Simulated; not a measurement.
# GeBr5: one candidate of a structure search

Aim: relax a trial structure of GeBr5 and see where it ends.

Program: an electronic-structure code. Level of theory: DFT PBE, scalar-relativistic, plane waves, PAW. These are calculated values, not measurements.

## (1) Starting point

The structure is tetragonal, space group P4/mmm (No. 123). The conventional cell has a = 6.561 Å, b = 6.561 Å, c = 5.417 Å, α = 90.00°, β = 90.00°, γ = 90.00°. Ge (site symmetry 4/mmm) is surrounded by 8 Br at 3.45 Å. Around Br (site symmetry m2m) lie 2 Br at 2.12 to 2.22 Å. Br (site symmetry 4/mmm) is surrounded by 4 Br at 2.22 Å.

Coordinates:

```cif
data_structure
_symmetry_space_group_name_H-M 'P4/mmm'
_symmetry_Int_Tables_number 123
_cell_length_a 6.5609
_cell_length_b 6.5609
_cell_length_c 5.4169
_cell_angle_alpha 90.000
_cell_angle_beta 90.000
_cell_angle_gamma 90.000
_cell_volume 233.18
loop_
_atom_site_label
_atom_site_type_symbol
_atom_site_symmetry_multiplicity
_atom_site_Wyckoff_symbol
_atom_site_fract_x
_atom_site_fract_y
_atom_site_fract_z
_atom_site_occupancy
Ge1 Ge 1 d 0.50000 0.50000 0.50000 1
Br1 Br 4 m 0.00000 0.33877 0.50000 1
Br2 Br 1 b 0.00000 0.00000 0.50000 1
```

Recipe of the guess: random cell by space group and Wyckoff sites (P4/mmm, No. 123). The dimensions are guesses.

## (2) The guess as it stands, on a coarse mesh

The input, input.yaml:

```yaml
crystal:
  lattice:
    - [6.56093394, 0.0, 0.0]
    - [0.0, 6.56093394, 0.0]
    - [0.0, 0.0, 5.41693249]
  atoms:
    - { symbol: Ge, position: [0.5, 0.5, 0.5] }
    - { symbol: Br, position: [0.0, 0.33877002, 0.5] }
    - { symbol: Br, position: [0.0, 0.66122998, 0.5] }
    - { symbol: Br, position: [0.66122998, 0.0, 0.5] }
    - { symbol: Br, position: [0.33877002, 0.0, 0.5] }
    - { symbol: Br, position: [0.0, 0.0, 0.5] }
basis:
  ecutwfc: 420
kpoints:
  mp_grid: { grid: [4, 4, 4] }
hamiltonian:
  xc: pbe
scf:
  occupations: { method: gaussian, width: 0.1 }
  lower_state_search: "off"
output:
  forces: true
  stress: true
  eigenvalues: true
```

The run is started by

```sh
$ dft run input.yaml --threads 1 --pin off --max-ram 2560MiB --backend cpu --events-out ev --progress --plain --runs-dir out
```

The program printed, cut to the lines that bear on the results:

```text
[...]
SCF converged after 10 iterations
Free energy (F): -18200.045945 eV
[...]
E sigma→0 (E₀):  -18200.023874 eV
Entropy (-TS):   -0.044140 eV (-7.357 meV/atom)
Fermi energy:    3.283099 eV
[...]
--- Forces (eV/Å), atoms counted from 1 ---
  atom   1  Ge     0.00000000     0.00000000     0.00000000
  atom   2  Br     0.00000000    -1.04797153     0.00000000
  atom   3  Br     0.00000000     1.04797153     0.00000000
  atom   4  Br     1.04797153     0.00000000     0.00000000
  atom   5  Br    -1.04797153     0.00000000     0.00000000
  atom   6  Br     0.00000000     0.00000000     0.00000000
[...]
--- Stress (GPa, compression-positive) ---
       32.364751       0.000000       0.000000
        0.000000      32.364751       0.000000
        0.000000       0.000000      -0.613678
  P = ⅓ Tr σ = 21.3719 GPa (213.719 kbar)
--- Band table (eV; the first three rows and the last of 18) ---
[...]
```

It took 4.2 s on 1 thread of AMD EPYC 9R45 (Zen 5), shared host; peak memory 0.49 GiB.

Read-out: pressure 21.4 GPa, largest force 1.05 eV/Å, gap on this mesh none (metal). A cheap, loose relaxation comes first.

## (3) Coarse relaxation

input.yaml, as its differences from that of step 2:

```diff
@@ -25 +25,6 @@
   eigenvalues: true
+relax:
+  adjacent_minimum: "off"
+  f_tol: 0.04
+  max_steps: 70
+  cell: { stress_tol: 0.4 }
```

The run is started by

```sh
$ dft run input.yaml --threads 1 --pin off --max-ram 2560MiB --backend cpu --events-out ev --progress --plain --runs-dir out
```

The program printed:

```text
Warning: RAYON_NUM_THREADS=1 ignored (pool sized by the plan → 1); use --threads N
Engine: dft, x86_64-unknown-linux-gnu
Pseudopotentials: kind: paw
Pseudopotential: Ge, paw, valence charge 14, recommended cutoff 420 eV (normal), Ge.paw
Pseudopotential: Br, paw, valence charge 7, recommended cutoff 420 eV (normal), Br.paw
Functional definition: PBE
  parameter kappa = 0.804
  parameter beta = 0.06672455060314922
  exchange = pbe_x(kappa = kappa, mu = beta*pi^2/3)
  correlation = pbe_c(beta = beta)
Crystal: 6 atoms, lattice volume = 233.176 Å³
Basis set: ecut = 420 eV, 4527 PW (Γ), exchange–correlation on 90×90×80 points (8 copies of the dense FFT grid, shifted against one another)
Bands: 31, of which v1, the nominal top of the filled ones, is band 25 counted from 1 (24 counted from 0)
Symmetry: 16 space group operations
Space group: P4/mmm (ITA 123), of the structure as read, at distance tolerance 6.2e-5 Å
k-points: 18 of 64
Non-local potential: Ge, projectors of the file, l = 0: 2, l = 1: 2, l = 2: 3, l = 3: 1
Non-local potential: Br, projectors of the file, l = 0: 2, l = 1: 2, l = 2: 2
PAW form: soft (Blöchl's): semilocal exchange-correlation on the pseudo side does not see the compensation charge
PAW one-centre angular grid: Ge, 590 points (default); XC on 64 Gauss nodes
PAW one-centre angular grid: Br, 110 points (default); XC on 64 Gauss nodes
Initial density: superposition of atomic densities (neutral atoms: chi_scale 0, normalization atom), corrected by the library's trained network
Initial wavefunctions: pseudopotential atomic-orbital guess
Functional: x = pbe(κ = 0.804, μ = 0.2195149727645171), c = pbe(β = 0.06672455060314922)
SCF iter   1: F=—  HF=-18200.100433 eV  |F-HF|=—  |Δ(HF+E_count)|=         —  Δρ=7.53e-3  dr2=4.47e-1  ethr=1.77e-3  ⟨swp⟩=10.6  Hψ=3267  notcnv=0
preconditioner: auto → LDOS  [metal: Δε(μ)=0.040 eV  Ē_g=9.006 eV  σ=0.100 eV  W_gap=0.22  n_scr=30 (ndim 8)  ℏωp=14.0 eV  f_vac=0.302  D(μ)=8.81/eV (n_scr^D=72)  β→1.0]
SCF iter   2: F=—  HF=-18200.049528 eV  |F-HF|=—  |Δ(HF+E_count)|=   5.09e-2  Δρ=3.17e-3  dr2=4.24e-2  ethr=9.12e-4  ⟨swp⟩=2.1  Hψ=798  notcnv=0  defer=19
SCF iter   3: F=—  HF=-18200.048003 eV  |F-HF|=—  |Δ(HF+E_count)|=   1.53e-3  Δρ=1.70e-3  dr2=1.80e-2  ethr=8.65e-5  ⟨swp⟩=2.0  Hψ=965  notcnv=0  defer=19
SCF iter   4: F=—  HF=-18200.045814 eV  |F-HF|=—  |Δ(HF+E_count)|=   2.19e-3  Δρ=8.26e-4  dr2=2.53e-3  ethr=3.67e-5  ⟨swp⟩=2.1  Hψ=960  notcnv=0  defer=19
SCF iter   5: F=—  HF=-18200.046308 eV  |F-HF|=—  |Δ(HF+E_count)|=   4.95e-4  Δρ=4.03e-4  dr2=7.20e-4  ethr=5.16e-6  ⟨swp⟩=2.0  Hψ=972  notcnv=0  defer=19
SCF iter   6: F=—  HF=-18200.046130 eV  |F-HF|=—  |Δ(HF+E_count)|=   1.79e-4  Δρ=1.48e-4  dr2=9.41e-5  ethr=1.47e-6  ⟨swp⟩=2.0  Hψ=974  notcnv=0  defer=19
SCF iter   7: F=—  HF=-18200.045939 eV  |F-HF|=—  |Δ(HF+E_count)|=   1.91e-4  Δρ=4.53e-5  dr2=6.92e-6  ethr=1.92e-7  ⟨swp⟩=2.0  Hψ=996  notcnv=0  defer=19
SCF iter   8: F=—  HF=-18200.045942 eV  |F-HF|=—  |Δ(HF+E_count)|=   2.73e-6  Δρ=2.19e-5  dr2=3.04e-6  ethr=1.41e-8  ⟨swp⟩=2.0  Hψ=985  notcnv=0  defer=19
SCF iter   9: F=—  HF=-18200.045944 eV  |F-HF|=—  |Δ(HF+E_count)|=   1.99e-6  Δρ=9.80e-6  dr2=4.24e-7  ethr=6.20e-9  ⟨swp⟩=2.0  Hψ=774  notcnv=0  defer=19
SCF iter  10: F=-18200.045945 eV  HF=-18200.045945 eV  |F-HF|=7.68e-9  |Δ(HF+E_count)|=   3.67e-7  Δρ=2.36e-6  dr2=2.88e-8  ethr=2.04e-10  ⟨swp⟩=12.2  Hψ=2764  notcnv=0
SCF 1 converged in 10 iterations: F = -18200.045945 eV  dr2 = 2.88e-8
relax step   1: F+E_penalty+E_count = -18200.04594454 eV  Δ(F+E_penalty+E_count) = +0.000e0 eV  max|allowed force component| = 1.048e0 eV/Å  Δτ_max = 0.0000 Å  P = +21.372 GPa  Ω = 233.176 Å³  (10 SCF iters, dr2 threshold 1.00e-7 eV, accepted)
[... from here on, the SCF cycles and remarks between the steps are left out ...]
relax step   2: F+E_penalty+E_count = -18203.70757613 eV  Δ(F+E_penalty+E_count) = -3.662e0 eV  max|allowed force component| = 4.251e-1 eV/Å  Δτ_max = 0.0104 Å  P = +12.477 GPa  Ω = 256.132 Å³  energy of the carried Pulay correction = -1.820e-3 eV  (11 SCF iters, dr2 threshold 6.00e-7 eV, accepted)
relax step   3: F+E_penalty+E_count = -18205.92685250 eV  Δ(F+E_penalty+E_count) = -2.219e0 eV  max|allowed force component| = 2.722e-1 eV/Å  Δτ_max = 0.0153 Å  P = +6.860 GPa  Ω = 279.549 Å³  energy of the carried Pulay correction = -3.509e-3 eV  (12 SCF iters, dr2 threshold 6.00e-7 eV, accepted)
relax step   4: F+E_penalty+E_count = -18207.13218884 eV  Δ(F+E_penalty+E_count) = -1.205e0 eV  max|allowed force component| = 1.791e-1 eV/Å  Δτ_max = 0.0171 Å  P = +3.056 GPa  Ω = 302.659 Å³  energy of the carried Pulay correction = -5.033e-3 eV  (13 SCF iters, dr2 threshold 6.00e-7 eV, accepted)
relax step   5: F+E_penalty+E_count = -18207.60738445 eV  Δ(F+E_penalty+E_count) = -4.752e-1 eV  max|allowed force component| = 1.438e-1 eV/Å  Δτ_max = 0.0181 Å  P = +0.575 GPa  Ω = 316.349 Å³  energy of the carried Pulay correction = -5.877e-3 eV  (13 SCF iters, dr2 threshold 6.00e-7 eV, accepted)
relax step   6: F+E_penalty+E_count = -18207.69852683 eV  Δ(F+E_penalty+E_count) = -9.114e-2 eV  max|allowed force component| = 4.332e-2 eV/Å  Δτ_max = 0.0126 Å  P = -0.232 GPa  Ω = 311.646 Å³  energy of the carried Pulay correction = -5.591e-3 eV  (11 SCF iters, dr2 threshold 6.00e-7 eV, accepted)
relax step   7: F+E_penalty+E_count = -18207.76466954 eV  Δ(F+E_penalty+E_count) = -6.614e-2 eV  max|allowed force component| = 2.081e-2 eV/Å  Δτ_max = 0.0066 Å  P = -0.541 GPa  Ω = 298.559 Å³  energy of the carried Pulay correction = -4.772e-3 eV  (8 SCF iters, dr2 threshold 6.00e-7 eV, accepted)
relax step   8: F+E_penalty+E_count = -18207.84290579 eV  Δ(F+E_penalty+E_count) = -7.824e-2 eV  max|allowed force component| = 3.026e-2 eV/Å  Δτ_max = 0.0010 Å  P = -0.540 GPa  Ω = 282.128 Å³  energy of the carried Pulay correction = -3.686e-3 eV  (7 SCF iters, dr2 threshold 6.00e-7 eV, accepted)
relax step   9: F+E_penalty+E_count = -18207.92538292 eV  Δ(F+E_penalty+E_count) = -8.248e-2 eV  max|allowed force component| = 1.606e-3 eV/Å  Δτ_max = 0.0008 Å  P = -0.515 GPa  Ω = 265.872 Å³  energy of the carried Pulay correction = -2.541e-3 eV  (7 SCF iters, dr2 threshold 6.00e-7 eV, accepted)
relax step  10: F+E_penalty+E_count = -18208.00978313 eV  Δ(F+E_penalty+E_count) = -8.440e-2 eV  max|allowed force component| = 4.102e-2 eV/Å  Δτ_max = 0.0021 Å  P = -0.434 GPa  Ω = 249.432 Å³  energy of the carried Pulay correction = -1.306e-3 eV  (7 SCF iters, dr2 threshold 6.00e-7 eV, accepted)
relax step  11: F+E_penalty+E_count = -18208.08572085 eV  Δ(F+E_penalty+E_count) = -7.594e-2 eV  max|allowed force component| = 3.978e-2 eV/Å  Δτ_max = 0.0044 Å  P = -0.179 GPa  Ω = 232.433 Å³  energy of the carried Pulay correction = +6.188e-5 eV  (9 SCF iters, dr2 threshold 6.00e-7 eV, accepted)
relax step  12: F+E_penalty+E_count = -18208.10992259 eV  Δ(F+E_penalty+E_count) = -2.420e-2 eV  max|allowed force component| = 5.733e-2 eV/Å  Δτ_max = 0.0060 Å  P = +0.281 GPa  Ω = 216.518 Å³  energy of the carried Pulay correction = +1.437e-3 eV  (11 SCF iters, dr2 threshold 6.00e-7 eV, accepted)
relax step  13: F+E_penalty+E_count = -18208.11283977 eV  Δ(F+E_penalty+E_count) = -2.917e-3 eV  max|allowed force component| = 1.473e-2 eV/Å  Δτ_max = 0.0048 Å  P = -0.149 GPa  Ω = 222.097 Å³  energy of the carried Pulay correction = +9.438e-4 eV  (8 SCF iters, dr2 threshold 2.05e-7 eV, accepted)
relax step  14: F+E_penalty+E_count = -18207.83371782 eV  Δ(F+E_penalty+E_count) = +2.791e-1 eV  max|allowed force component| = 9.578e-1 eV/Å  Δτ_max = 0.0011 Å  P = +3.005 GPa  Ω = 220.741 Å³  energy of the carried Pulay correction = +1.062e-3 eV  (12 SCF iters, rejected (line search))
relax step  15: F+E_penalty+E_count = -18208.11361684 eV  Δ(F+E_penalty+E_count) = -7.771e-4 eV  max|allowed force component| = 8.253e-3 eV/Å  Δτ_max = 0.0019 Å  P = -0.037 GPa  Ω = 220.903 Å³  energy of the carried Pulay correction = +1.048e-3 eV  (12 SCF iters, accepted)
relax step  16: F+E_penalty+E_count = -18208.26606108 eV  Δ(F+E_penalty+E_count) = -1.524e-1 eV  max|allowed force component| = 8.108e-3 eV/Å  Δτ_max = 0.0000 Å  P = +0.915 GPa  Ω = 220.903 Å³  stress off target by 1.38e0 GPa  SCF on the basis re-selected at this cell (its energy is not comparable with the rows above)  (8 SCF iters)
relax step  17: F+E_penalty+E_count = -18208.30407600 eV  Δ(F+E_penalty+E_count) = -3.801e-2 eV  max|allowed force component| = 9.614e-2 eV/Å  Δτ_max = 0.0098 Å  P = +0.139 GPa  Ω = 226.519 Å³  energy of the carried Pulay correction = -3.681e-4 eV  (7 SCF iters, dr2 threshold 6.00e-7 eV, accepted)
relax step  18: F+E_penalty+E_count = -18208.30762354 eV  Δ(F+E_penalty+E_count) = -3.548e-3 eV  max|allowed force component| = 2.218e-2 eV/Å  Δτ_max = 0.0097 Å  P = -0.052 GPa  Ω = 229.269 Å³  energy of the carried Pulay correction = -5.432e-4 eV  (7 SCF iters, dr2 threshold 5.78e-7 eV, accepted)
relax step  19: F+E_penalty+E_count = -18208.30812565 eV  Δ(F+E_penalty+E_count) = -5.021e-4 eV  max|allowed force component| = 2.234e-2 eV/Å  Δτ_max = 0.0000 Å  P = -0.054 GPa  Ω = 229.269 Å³  stress off target by 9.33e-2 GPa  SCF on the basis re-selected at this cell (its energy is not comparable with the rows above)  (7 SCF iters)
basis re-selected at this cell: Δ(F+E_penalty+E_count) = -5.021e-4 eV, ΔP = -0.001 GPa vs the last step (what re-selecting the basis moved, of the pressure what is left beyond the Pulay correction that the steps carried, after the strain that the cell walked since its last selection, with what the two solves' SCF thresholds leave and, on support functions, any second-order correction that the steps lacked; it is no measure of the basis error at this ecutwfc). The dense FFT grid was sized anew with the basis: this SCF ran on 60×60×24 points, the steps before it on 54×54×24, so part of this shift can come from that change (see relax.cell in the input reference). This SCF's stress stands 9.33e-2 GPa from its target on what of the cell is left free (relax.cell.stress_tol is 4.00e-1 GPa) and its largest allowed force component is 2.23e-2 eV/Å (relax.f_tol is 4.00e-2 eV/Å): within both
SCF converged after 7 iterations
Free energy (F): -18208.308126 eV
Harris-Foulkes:  -18208.308126 eV  (|F-HF|=6.27e-9)
Internal energy: -18208.285182 eV  (E = F + TS)
E sigma→0 (E₀):  -18208.296654 eV
Entropy (-TS):   -0.022944 eV (-3.824 meV/atom)
Fermi energy:    2.085250 eV
--- Per-component energies (eV) ---
  E_band       = -395.809114
  E_kinetic    = 764.119019
  E_local      = -4237.202089  (includes V_loc(G=0)·N_el)
  E_nonlocal   = 764.313397
  E_hartree    = 1621.342984
  E_xc         = -1386.603143
  E_vxc        = -567.537996  (∫ρ·V_xc dr)
  E_paw        = -13249.122946  (= ΣΔE_a)
  E_vpaw       = -362.187026  (= ΣTr[D̂ρ^β])
  E_aug_tail   = 0.000268  (compensation charges beyond the density's cutoff)
  E_ewald      = -2485.132672
  E_smearing   = -0.022944  (= −TS)
  E_closure    = 0.000000  (closes the sum)
  Σ components = -18208.308126   (vs F -18208.308126, Δ=0.00e0)
--- Forces (eV/Å), atoms counted from 1 ---
  atom   1  Ge    -0.00000000    -0.00000000     0.00000000
  atom   2  Br     0.00000000     0.02234102    -0.00000000
  atom   3  Br    -0.00000000    -0.02234102     0.00000000
  atom   4  Br    -0.02234102     0.00000000     0.00000000
  atom   5  Br     0.02234102     0.00000000    -0.00000000
  atom   6  Br    -0.00000000     0.00000000     0.00000000
  max |Σ_I F_I| component: 5.55e-17 eV/Å
--- Stress (GPa, compression-positive) ---
       -0.093338      -0.000000      -0.000000
       -0.000000      -0.093338      -0.000000
       -0.000000      -0.000000       0.026021
  P = ⅓ Tr σ = -0.0536 GPa (-0.536 kbar)
--- Band table (eV; the first three rows and the last of 18) ---
  k-point 0: bands = ["-23.9397", "-23.9239", "-23.9237", "-23.9215", "-23.9215", "-14.2867", "-14.0928", "-12.4137", "-12.0108", "-12.0108", "-6.6399", "-3.0387", "-3.0002", "-1.8050", "-1.8050", "-1.0568", "-1.0568", "-0.1798", "0.3822", "0.5754", "0.6805", "1.8245", "1.9088", "1.9088", "2.0140", "2.0140", "4.3395", "4.3395", "5.5578", "6.4368", "7.9504"]
[... 3 lines left out ...]
--- Relaxed structure (17 steps of the walk, 16 accepted, 2 SCFs on fresh bases) ---
  F+E_penalty+E_count = -18208.30812565 eV   max|allowed force component| = 2.234e-2 eV/Å   (the final SCF, on the basis selected at the relaxed cell)
  cell:  # Å, volume = 229.2694 Å³
    - [8.229554640385615, -5.645606356794027e-33, 0.0]
    - [-5.645606356794027e-33, 8.229554640385615, 0.0]
    - [0.0, 0.0, 3.385271089949524]
  atoms:
    - { symbol: Ge, position: [0.49999999999999994, 0.49999999999999994, 0.5] }
    - { symbol: Br, position: [-3.029605237710951e-20, 0.35340166836143316, 0.5] }
    - { symbol: Br, position: [-3.029605237710938e-20, 0.646598331638567, 0.5] }
    - { symbol: Br, position: [0.646598331638567, 6.059210475422322e-20, 0.5] }
    - { symbol: Br, position: [0.35340166836143316, 6.059210475422321e-20, 0.5] }
    - { symbol: Br, position: [-3.029605237711129e-20, 6.059210475422334e-20, 0.5] }
```

Wall time 78 s (1 thread of AMD EPYC 9R45 (Zen 5), shared host); peak memory 0.52 GiB.

Step by step:

```
step  E - E(step 1) (eV/cell)  largest force component (eV/Å)  pressure (GPa)  volume (Å³)
   1                   0.0000                          1.0480           21.37       233.18
   2                  -3.6616                          0.4251           12.48       256.13
   3                  -5.8809                          0.2722            6.86       279.55
   4                  -7.0862                          0.1791            3.06       302.66
   5                  -7.5614                          0.1438            0.57       316.35
   6                  -7.6526                          0.0433           -0.23       311.65
   7                  -7.7187                          0.0208           -0.54       298.56
   8                  -7.7970                          0.0303           -0.54       282.13
   9                  -7.8794                          0.0016           -0.52       265.87
  10                  -7.9638                          0.0410           -0.43       249.43
  11                  -8.0398                          0.0398           -0.18       232.43
  12                  -8.0640                          0.0573            0.28       216.52
  13                  -8.0669                          0.0147           -0.15       222.10
  14                  -7.7878                          0.9578            3.00       220.74
  15                  -8.0677                          0.0083           -0.04       220.90
  16                  -8.2201                          0.0081            0.92       220.90
  17                  -8.2581                          0.0961            0.14       226.52
  18                  -8.2617                          0.0222           -0.05       229.27
  19                  -8.2622                          0.0223           -0.05       229.27
```

Step 1 is the start. Steps 16, 19 each repeat the geometry before them on a plane-wave basis chosen anew, so the energy can jump there without any move. Step 14 was tried and not accepted.

|  | before | after | change |
| --- | --- | --- | --- |
| a (Å) | 6.561 | 8.230 | +25.4 % |
| b (Å) | 6.561 | 8.230 | +25.4 % |
| c (Å) | 5.417 | 3.385 | -37.5 % |
| volume (Å³/atom) | 38.86 | 38.21 | -1.7 % |
| shortest distance (Å) | 2.116 | 2.413 | +14.0 % |
| space group (0.01 Å) | P4/mmm | P4/mmm | same |

The run keeps the 16 symmetry operations of the start, so it could not have lowered the symmetry.

[end of part 1 of 3]
